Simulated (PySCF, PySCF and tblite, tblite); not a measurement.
# C₆H₆O₂: telling isomers apart by computed NMR

Aim: see whether computed shieldings tell isomers of C₆H₆O₂ apart.

Computed with tblite 0.8.0 (tight binding) and PySCF 2.14.0 (DFT, with response routines of our own); each step states its level. Atoms count from 0 throughout.

## (1) The starting structure

14 atoms, charge 0, multiplicity 1; geometry from: MMFF94s geometry. This is the first candidate.

Bonds of the start (Å): C0–C1 1.51, C0–H10 1.08, C0–H8 1.09, C0–H9 1.09, C1–C3 1.44, C1–O2 1.25, C3–C4 1.39, C3–O7 1.36, C4–C5 1.42, C4–H11 1.08, C5–C6 1.38, C5–H12 1.08, C6–H13 1.08, C6–O7 1.36.

## (2) GFN2-xTB relaxation, isomer A, conformer 1

Job settings and geometry (Å):

```
{"job": {"xc": "GFN2-xTB", "basis": "xTB", "kind": "relax"}, "charge": 0, "multiplicity": 1}
C      2.279700     0.491000    -0.217600
C      1.309100    -0.625800     0.084000
O      1.747700    -1.762100     0.349900
C     -0.096800    -0.298400     0.067100
C     -1.210500    -1.092200     0.318600
C     -2.344200    -0.252700     0.155200
C     -1.849400     0.995200    -0.165200
O     -0.487200     0.976300    -0.209800
H      2.164200     1.291700     0.520300
H      2.081100     0.875400    -1.219600
H      3.296100     0.120300    -0.172700
H     -1.196800    -2.145900     0.564800
H     -3.385800    -0.519500     0.276600
H     -2.307900     1.946400    -0.373800
```

Launch:

```sh
$ OMP_NUM_THREADS=1 python ens_run.py task.json out
```

This one command runs the whole study; its stages follow in the order run.

What it wrote:

```text
step      E/eV     max force
  0    -653.39485    2.583
  1    -653.43771    2.598
  2    -653.48158    0.361
  3    -653.48796    0.248
  4    -653.49372    0.170
  5    -653.49569    0.137
  6    -653.49826    0.116
  7    -653.49912    0.072
  8    -653.49963    0.059
  9    -653.49996    0.064
 10    -653.50028    0.067
 11    -653.50055    0.057
 12    -653.50080    0.047
 13    -653.50102    0.051
 14    -653.50120    0.035
 15    -653.50120    0.035
 16    -653.50125    0.023
 17    -653.50130    0.013
 18    -653.50131    0.011
 19    -653.50133    0.015
 20    -653.50134    0.015
 21    -653.50136    0.013
 22    -653.50138    0.019
 23    -653.50140    0.018
 24    -653.50143    0.017
 25    -653.50145    0.016
 26    -653.50147    0.021
 27    -653.50150    0.021
 28    -653.50152    0.016
 29    -653.50154    0.010
 30    -653.50155    0.005
 31    -653.50155    0.006
 32    -653.50155    0.005
 33    -653.50156    0.004
 34    -653.50156    0.002
```

Relaxing gained 0.107 eV and moved the atoms by 0.03 Å on average (rms).

GFN2-xTB relaxation, isomer A, conformer 2:

Job settings and geometry (Å):

```
{"job": {"xc": "GFN2-xTB", "basis": "xTB", "kind": "relax"}, "charge": 0, "multiplicity": 1}
C     -2.285600     0.140200    -0.135200
C     -1.204900    -0.876900     0.037500
O     -1.482700    -2.074000     0.183200
C      0.158500    -0.367900     0.044100
C      0.688700     0.895000    -0.070800
C      2.092900     0.765200     0.005800
C      2.346400    -0.570100     0.182900
O      1.189200    -1.266100     0.219100
H     -3.263000    -0.359000    -0.120200
H     -2.183100     0.648200    -1.092200
H     -2.270900     0.867800     0.680800
H      0.128800     1.809200    -0.217800
H      2.835700     1.550400    -0.041300
H      3.249400    -1.162600     0.301800
```

What it wrote:

```text
step      E/eV     max force
  0    -653.33244    2.036
  1    -653.36529    2.230
  2    -653.39825    0.332
  3    -653.40267    0.214
  4    -653.40823    0.159
  5    -653.40951    0.118
  6    -653.41065    0.080
  7    -653.41118    0.066
  8    -653.41161    0.055
  9    -653.41188    0.039
 10    -653.41188    0.039
 11    -653.41200    0.033
 12    -653.41223    0.034
 13    -653.41235    0.043
 14    -653.41280    0.055
 15    -653.41305    0.067
 16    -653.41325    0.038
 17    -653.41344    0.057
 18    -653.41371    0.062
 19    -653.41394    0.050
 20    -653.41412    0.031
 21    -653.41424    0.032
 22    -653.41434    0.027
 23    -653.41442    0.023
 24    -653.41450    0.022
 25    -653.41459    0.025
 26    -653.41468    0.024
 27    -653.41476    0.019
 28    -653.41479    0.013
 29    -653.41480    0.009
 30    -653.41481    0.006
 31    -653.41481    0.003
```

Relaxing gained 0.082 eV and moved the atoms by 0.04 Å on average (rms).

## (3) Shieldings, isomer A, conformer 1: B3LYP/pcSseg-1 in chloroform

Job settings and geometry (Å):

```
{"job": {"xc": "B3LYP", "basis": "pcSseg-1", "solvent": "chloroform", "kind": "nmr", "pop": true}, "charge": 0, "multiplicity": 1}
C      2.264969     0.487004    -0.215891
C      1.327954    -0.650638     0.097206
O      1.700783    -1.775036     0.350638
C     -0.091937    -0.299271     0.074206
C     -1.199884    -1.081847     0.311058
C     -2.317811    -0.240838     0.156312
C     -1.816627     0.989084    -0.162128
O     -0.483844     0.966035    -0.214043
H      2.119183     1.288787     0.504795
H      2.042091     0.882285    -1.204574
H      3.293174     0.139009    -0.179457
H     -1.188715    -2.122352     0.561740
H     -3.348940    -0.506818     0.264918
H     -2.301075     1.924123    -0.366948
```

What it wrote:

```text
coarse grid: 12408 points
cycle   1  E = -382.4035391636  dE =  1.545e+00  |g| = 9.191e-01  |ddm| = 3.575e+00
cycle   2  E = -381.9383545205  dE =  4.652e-01  |g| = 1.789e+00  |ddm| = 3.387e+00
cycle   3  E = -382.5534431501  dE = -6.151e-01  |g| = 2.260e-01  |ddm| = 2.724e+00
cycle   4  E = -382.5634047834  dE = -9.962e-03  |g| = 8.566e-02  |ddm| = 2.402e-01
cycle   5  E = -382.5646369096  dE = -1.232e-03  |g| = 3.011e-02  |ddm| = 6.899e-02
cycle   6  E = -382.5647981781  dE = -1.613e-04  |g| = 8.157e-03  |ddm| = 2.230e-02
cycle   7  E = -382.5648096351  dE = -1.146e-05  |g| = 3.178e-03  |ddm| = 7.601e-03
cycle   8  E = -382.5648119691  dE = -2.334e-06  |g| = 6.323e-04  |ddm| = 3.096e-03
final grid: 121896 points
cycle   9  E = -382.6490312144  dE = -3.553e-05  |g| = 7.175e-03  |ddm| = 3.208e-02
cycle  10  E = -382.6490139698  dE =  1.724e-05  |g| = 1.191e-02  |ddm| = 1.417e-02
cycle  11  E = -382.6490416059  dE = -2.764e-05  |g| = 2.105e-03  |ddm| = 1.068e-02
cycle  12  E = -382.6490424231  dE = -8.173e-07  |g| = 2.357e-04  |ddm| = 2.101e-03
cycle  13  E = -382.6490424270  dE = -3.899e-09  |g| = 1.889e-04  |ddm| = 2.653e-04
cycle  14  E = -382.6490424335  dE = -6.493e-09  |g| = 3.848e-05  |ddm| = 1.617e-04
cycle  15  E = -382.6490424339  dE = -3.230e-10  |g| = 9.578e-06  |ddm| = 3.722e-05
converged SCF energy = -382.6490424339

GIAO shielding tensors (ppm)
atom      isotropic    diamagn.    paramagn.     s11        s22        s33       span
  0 C      152.275     251.353     -99.078    135.285    136.679    184.860     49.575
  1 C      -11.452     243.627    -255.079    -99.870    -29.178     94.692    194.562
  2 O     -235.028     401.671    -636.699   -736.530   -313.415    344.861   1081.391
  3 C       19.871     260.110    -240.239    -51.723     25.553     85.784    137.507
  4 C       56.224     251.957    -195.733    -29.791     33.072    165.391    195.182
  5 C       61.440     257.304    -195.864    -26.293     53.515    157.097    183.389
  6 C       28.364     249.677    -221.313    -55.095     38.702    101.485    156.580
  7 O       28.807     400.240    -371.433   -125.791    -40.209    252.420    378.211
  8 H       28.953      29.891      -0.939     25.315     29.282     32.261      6.946
  9 H       28.946      29.900      -0.954     25.291     29.304     32.244      6.953
 10 H       29.818      27.874       1.944     26.402     28.353     34.698      8.295
 11 H       24.119      33.169      -9.050     21.586     24.416     26.356      4.771
 12 H       24.883      30.976      -6.093     22.964     25.679     26.005      3.040
 13 H       24.093      29.864      -5.771     20.992     25.547     25.741      4.749
```

It took 28 s on 1 thread of Arm Neoverse V1, shared host.

In short: HOMO -6.86 eV, LUMO -1.74 eV; dipole 4.20 D.

Orbitals, density, ELF and potential are computed afterwards from the orbital file.

Frontier orbitals at B3LYP/pcSseg-1, with the share of their density that lies nearest to each atom:

```csv
orbital,energy (eV),lies on
HOMO,-6.86,"C3, C6 about 29 % each; C4, C5 about 10 % each; O2 10 %"
LUMO,-1.74,"C1 25 %; O2 19 %; C4, C6 about 13 % each"
```

ELF in a plane through or near 12 of the atoms.

Ten even steps from '0' (0.00) to '9' (1.00):
```
0000000000000000000000000000
0000000000000000000000000000
0000000000000000000000000000
0000000000000000037620000000
0000000000000000099993000000
0000000000000340199994000000
0000000122102886379960000000
0000011356301855752510000000
0000477534400635725721100000
0002999921733464055279982000
0002999968958335363589994000
0000697314177768348589993000
0000010015863255326237860000
0000000478374017995000100000
0000001588798219999100000000
0000000367887209999100000000
0000000012332002762000000000
0000000000000000000000000000
0000000000000000000000000000
0000000000000000000000000000
```
The map spans 12.0 Å across and 9.4 Å up, centred on the molecule. Atoms in the plane (x, y in Å): C0 (-2.3, 0.4), C1 (-1.3, -0.7), O2 (-1.6, -1.9), C3 (0.1, -0.3), C4 (1.3, -1.1), C5 (2.3, -0.1), C6 (1.8, 1.1), O7 (0.4, 1.0), H10 (-3.3, 0.0), H11 (1.3, -2.1), H12 (3.4, -0.4), H13 (2.2, 2.1).

log10 of the density (e/Å³) in the same plane.

Ten even steps from '0' (-4.0) to '9' (1.7):
```
0000000000000000000000000000
0000000000000000000000000000
0000000000000000112110000000
0000000000000011233321000000
0000001222212333455543100000
0000122333333455567653200000
0001233455444677677654210000
0002344566545688798654321000
0012356677655688787654432000
0013467788766677677776543100
0013467777777797678977643100
0012345556797777877666543100
0001234457776667976555432100
0000123567976556776543321000
0000013467876546765432100000
0000012456665445554321000000
0000001234443323333210000000
0000000122322111221100000000
0000000000000000000000000000
0000000000000000000000000000
```
The map spans 12.0 Å across and 9.4 Å up, centred on the molecule. Atoms in the plane (x, y in Å): C0 (-2.3, 0.4), C1 (-1.3, -0.7), O2 (-1.6, -1.9), C3 (0.1, -0.3), C4 (1.3, -1.1), C5 (2.3, -0.1), C6 (1.8, 1.1), O7 (0.4, 1.0), H10 (-3.3, 0.0), H11 (1.3, -2.1), H12 (3.4, -0.4), H13 (2.2, 2.1).

On the surface of density 0.002 e/bohr³ the electrostatic potential runs from -2.05 V near O2 to 1.53 V near H13.

## (4) Shieldings, isomer A, conformer 2: B3LYP/pcSseg-1 in chloroform

Job settings and geometry (Å):

```
{"job": {"xc": "B3LYP", "basis": "pcSseg-1", "solvent": "chloroform", "kind": "nmr", "pop": false}, "charge": 0, "multiplicity": 1}
C     -2.272348     0.150046    -0.134587
C     -1.210400    -0.909251     0.048683
O     -1.469148    -2.083508     0.179009
C      0.163943    -0.398658     0.055890
C      0.668419     0.877823    -0.074368
C      2.067499     0.760994     0.009591
C      2.317460    -0.571995     0.184658
O      1.186978    -1.269042     0.213353
H     -3.252417    -0.318537    -0.125742
H     -2.124208     0.664620    -1.080836
H     -2.211360     0.879993     0.668860
H      0.110112     1.780815    -0.212384
H      2.788301     1.550109    -0.050841
H      3.236490    -1.113882     0.296549
```

What it wrote:

```text
coarse grid: 12408 points
cycle   1  E = -382.4008857568  dE =  1.553e+00  |g| = 9.233e-01  |ddm| = 3.598e+00
cycle   2  E = -381.9408940123  dE =  4.600e-01  |g| = 1.792e+00  |ddm| = 3.127e+00
cycle   3  E = -382.5524871723  dE = -6.116e-01  |g| = 2.184e-01  |ddm| = 2.476e+00
cycle   4  E = -382.5621647272  dE = -9.678e-03  |g| = 7.944e-02  |ddm| = 2.265e-01
cycle   5  E = -382.5633992389  dE = -1.235e-03  |g| = 2.396e-02  |ddm| = 6.929e-02
cycle   6  E = -382.5635233566  dE = -1.241e-04  |g| = 5.594e-03  |ddm| = 2.068e-02
cycle   7  E = -382.5635294303  dE = -6.074e-06  |g| = 1.536e-03  |ddm| = 4.552e-03
final grid: 121896 points
cycle   8  E = -382.6471880214  dE = -3.320e-05  |g| = 8.461e-03  |ddm| = 3.314e-02
cycle   9  E = -382.6471566571  dE =  3.136e-05  |g| = 1.519e-02  |ddm| = 1.751e-02
cycle  10  E = -382.6472024392  dE = -4.578e-05  |g| = 2.105e-03  |ddm| = 1.346e-02
cycle  11  E = -382.6472032921  dE = -8.529e-07  |g| = 2.580e-04  |ddm| = 1.861e-03
cycle  12  E = -382.6472032998  dE = -7.704e-09  |g| = 1.911e-04  |ddm| = 3.343e-04
cycle  13  E = -382.6472033077  dE = -7.845e-09  |g| = 3.653e-05  |ddm| = 1.638e-04
cycle  14  E = -382.6472033079  dE = -2.569e-10  |g| = 1.232e-05  |ddm| = 3.966e-05
converged SCF energy = -382.6472033079

GIAO shielding tensors (ppm)
atom      isotropic    diamagn.    paramagn.     s11        s22        s33       span
  0 C      152.578     253.104    -100.527    131.694    138.417    187.622     55.927
  1 C       -9.893     244.603    -254.496    -99.764    -22.275     92.360    192.124
  2 O     -253.169     399.017    -652.185   -797.767   -325.931    364.192   1161.959
  3 C       23.338     259.731    -236.394    -32.658     13.408     89.263    121.921
  4 C       52.652     253.486    -200.834    -29.914     29.168    158.704    188.618
  5 C       62.193     255.808    -193.614    -25.035     55.297    156.318    181.353
  6 C       27.960     250.913    -222.953    -57.935     38.062    103.754    161.689
  7 O       28.109     398.253    -370.144   -136.568    -45.033    265.927    402.494
  8 H       29.824      27.983       1.841     26.438     28.362     34.672      8.234
  9 H       28.977      30.674      -1.697     25.416     29.398     32.116      6.700
 10 H       28.974      30.683      -1.709     25.409     29.405     32.108      6.699
 11 H       24.312      33.988      -9.677     22.246     23.561     27.127      4.881
 12 H       24.944      31.030      -6.086     23.048     25.746     26.039      2.991
 13 H       23.989      29.308      -5.319     20.861     25.315     25.792      4.931
```

It took 20 s on 1 thread of Arm Neoverse V1, shared host.

In short: HOMO -6.88 eV, LUMO -1.72 eV; dipole 5.04 D.

## (5) Averages, isomer A: properties at B3LYP/pcSseg-1 in chloroform

Job settings and geometry (Å):

```
{"job": {"study": "conf", "smiles": "CC(=O)c1ccco1", "search": {"seed": 9777, "n_embed": 60, "ff_keep": 14, "window": 2.5, "nmax": 6, "temps": [250, 298.15, 350], "t_ref": 298.15, "order": 0.002}, "level": {"nmr": {"xc": "B3LYP", "basis": "pcSseg-1", "solvent": "chloroform"}}, "kind": "conf"}, "charge": 0, "multiplicity": 1}
C      2.264969     0.487004    -0.215891
C      1.327954    -0.650638     0.097206
O      1.700783    -1.775036     0.350638
C     -0.091937    -0.299271     0.074206
C     -1.199884    -1.081847     0.311058
C     -2.317811    -0.240838     0.156312
C     -1.816627     0.989084    -0.162128
O     -0.483844     0.966035    -0.214043
H      2.119183     1.288787     0.504795
H      2.042091     0.882285    -1.204574
H      3.293174     0.139009    -0.179457
H     -1.188715    -2.122352     0.561740
H     -3.348940    -0.506818     0.264918
H     -2.301075     1.924123    -0.366948
```

What it wrote:

```text
conformer  sym    E(xTB)   E(DFT)   G(298.15 K)  weight  dipole/D
    1     Cs      0.000    0.000    0.000   0.8861    4.198
    2     Cs      2.000    1.021    1.216   0.1139    5.043

mean shielding (ppm) by class
class atoms           250 K   298.15 K      350 K
  0 C  0            152.299    152.309    152.319
  1 C  1            -11.326    -11.275    -11.223
  2 O  2           -236.496   -237.094   -237.696
  3 C  3             20.152     20.266     20.381
  4 C  4             55.935     55.817     55.699
  5 C  5             61.501     61.526     61.551
  6 C  6             28.331     28.318     28.305
  7 O  7              28.75     28.727     28.704
  8 H  8,9,10         29.24     29.241     29.242
  9 H  11            24.135     24.141     24.148
 10 H  12            24.888      24.89     24.892
 11 H  13            24.085     24.081     24.078
```

Wall time 49 s (1 thread of Arm Neoverse V1, shared host). This counts the runs that the step sums up.

The search (ETKDG and KDG, MMFF94s, GFN2-xTB) embedded 60 structures, kept 2 distinct ones after the force field and 2 after xTB; 2 were carried on (window 2.5 kcal/mol at the search's own energies). Energies: B3LYP/pcSseg-1 in chloroform with D3(BJ).

The conformers at 298 K:

```csv
no.,group,mirror pair,ΔE xTB,ΔE DFT,ΔG,weight (%),μ (D),O2–C1–C3–O7 (°),"A, B, C (GHz)"
1,Cs,no,0.00,0.00,0.00,88.6,4.20,-180,"4.88, 1.66, 1.25"
2,Cs,no,2.00,1.02,1.22,11.4,5.04,0,"4.92, 1.64, 1.24"
```

Energies in kcal/mol. ΔG holds xTB vibrations and rotation, symmetry numbers and mirror pairs.

Weights (%) by temperature:

```csv
no.,250 K,298 K,350 K
1,91.9,88.6,85.3
2,8.1,11.4,14.7
```

How the weights hang on the way they are made:

```csv
scheme,1,2,mean μ (D)
DFT free energy,89,11,4.29
"DFT energy, symmetry counted",85,15,4.33
DFT energy alone,85,15,4.33
"xTB energy, symmetry counted",97,3,4.23
xTB free energy,98,2,4.22
lowest conformer only,100,0,4.20
equal weights,50,50,4.62
```

Shifts against references run at the same level ($^{13}$C TMS 182.6, $^{1}$H TMS 31.81 ppm of shielding), by class of atoms, at 298 K:

```csv
atoms,environment,no. 1,no. 2,average
C1,ketone carbonyl carbon,194.0,192.5,193.8
C3,substituted aromatic carbon next to the ring oxygen,162.7,159.2,162.3
C6,aromatic CH next to the ring oxygen,154.2,154.6,154.2
C4,aromatic CH,126.3,129.9,126.7
C5,aromatic CH,121.1,120.4,121.0
C0,methyl carbon α to a carbonyl,30.3,30.0,30.3
H13,hydrogen on an aromatic CH next to the ring oxygen,7.72,7.82,7.73
H11,hydrogen on an aromatic CH,7.70,7.50,7.67
H12,hydrogen on an aromatic CH,6.93,6.87,6.92
"H8, H9, H10",hydrogen on a methyl carbon α to a carbonyl,2.57,2.56,2.57
O2,ketone oxygen,-235.0 (σ),-253.2 (σ),-237.1 (σ)
O7,aromatic ring oxygen,28.8 (σ),28.1 (σ),28.7 (σ)
```

Effective distances for nuclear Overhauser effects, ⟨r⁻⁶⟩^(−1/6) over all pairs of two classes (Å): H11···H12 2.71; H12···H13 2.72; H8···H11 3.86.

## (6) GFN2-xTB relaxation, isomer B, conformer 1

Job settings and geometry (Å):

```
{"job": {"xc": "GFN2-xTB", "basis": "xTB", "kind": "relax"}, "charge": 0, "multiplicity": 1}
C     -2.164900     0.266700    -0.188500
C     -1.117300    -0.762300     0.074700
O     -1.413900    -1.941100     0.303400
C      0.277800    -0.330700     0.074300
C      0.844600     0.948100    -0.133300
C      2.203700     0.801400    -0.031100
O      2.524000    -0.484700     0.245200
C      1.359900    -1.167900     0.319500
H     -2.024000     0.697700    -1.180600
H     -2.139600     1.051600     0.578800
H     -3.164000    -0.202000    -0.155000
H      0.327000     1.872200    -0.355700
H      3.042400     1.480800    -0.103300
H      1.443600    -2.230200     0.529500
```

What it wrote:

```text
step      E/eV     max force
  0    -653.36888    1.985
  1    -653.40744    2.083
  2    -653.43652    0.271
  3    -653.43973    0.148
  4    -653.44349    0.126
  5    -653.44543    0.123
  6    -653.44654    0.100
  7    -653.44798    0.114
  8    -653.44922    0.096
  9    -653.44999    0.067
 10    -653.45046    0.059
 11    -653.45093    0.060
 12    -653.45150    0.080
 13    -653.45198    0.064
 14    -653.45232    0.049
 15    -653.45262    0.064
 16    -653.45296    0.064
 17    -653.45334    0.051
 18    -653.45368    0.042
 19    -653.45394    0.042
 20    -653.45414    0.043
 21    -653.45430    0.032
 22    -653.45430    0.032
 23    -653.45439    0.032
 24    -653.45455    0.029
 25    -653.45463    0.031
 26    -653.45476    0.027
 27    -653.45485    0.025
 28    -653.45491    0.024
 29    -653.45496    0.019
 30    -653.45501    0.020
 31    -653.45504    0.018
 32    -653.45507    0.018
 33    -653.45510    0.013
 34    -653.45513    0.014
 35    -653.45515    0.015
 36    -653.45517    0.014
 37    -653.45519    0.013
 38    -653.45522    0.011
 39    -653.45523    0.011
 40    -653.45525    0.012
 41    -653.45526    0.011
 42    -653.45528    0.012
 43    -653.45529    0.010
 44    -653.45531    0.008
 45    -653.45531    0.007
 46    -653.45532    0.004
 47    -653.45532    0.003
```

The energy fell by 0.086 eV, and the atoms moved 0.05 Å (root mean square).

**GFN2-xTB relaxation, isomer B, conformer 2**

Job settings and geometry (Å):

```
{"job": {"xc": "GFN2-xTB", "basis": "xTB", "kind": "relax"}, "charge": 0, "multiplicity": 1}
C     -2.176200     0.482000    -0.266600
C     -1.169600    -0.603600    -0.074300
O     -1.509300    -1.788200     0.008900
C      0.239400    -0.234700     0.035700
C      1.352700    -1.113300     0.242200
C      2.467800    -0.315800     0.273400
O      2.129400     0.991800     0.120400
C      0.784500     1.032200    -0.011300
H     -2.158400     1.174600     0.580900
H     -3.188800     0.043500    -0.322500
H     -1.986900     1.016100    -1.200500
H      1.324800    -2.192300     0.330700
H      3.524100    -0.509100     0.410200
H      0.365900     2.016300    -0.149200
```

What it wrote:

```text
step      E/eV     max force
  0    -653.34601    2.124
  1    -653.37652    2.148
  2    -653.40725    0.245
  3    -653.41071    0.162
  4    -653.41552    0.119
  5    -653.41686    0.112
  6    -653.41867    0.106
  7    -653.41983    0.109
  8    -653.42090    0.074
  9    -653.42159    0.062
 10    -653.42202    0.048
 11    -653.42235    0.047
 12    -653.42266    0.040
 13    -653.42289    0.039
 14    -653.42289    0.039
 15    -653.42297    0.031
 16    -653.42308    0.023
 17    -653.42312    0.023
 18    -653.42320    0.019
 19    -653.42327    0.030
 20    -653.42330    0.016
 21    -653.42333    0.019
 22    -653.42336    0.017
 23    -653.42340    0.016
 24    -653.42343    0.017
 25    -653.42347    0.022
 26    -653.42351    0.021
 27    -653.42355    0.016
 28    -653.42358    0.017
 29    -653.42360    0.012
 30    -653.42362    0.013
 31    -653.42363    0.009
 32    -653.42364    0.006
 33    -653.42364    0.006
 34    -653.42365    0.007
 35    -653.42365    0.006
 36    -653.42366    0.005
 37    -653.42367    0.005
 38    -653.42367    0.003
```

Relaxing gained 0.078 eV and moved the atoms by 0.03 Å on average (rms).

(Continued in part 2 of 3.)
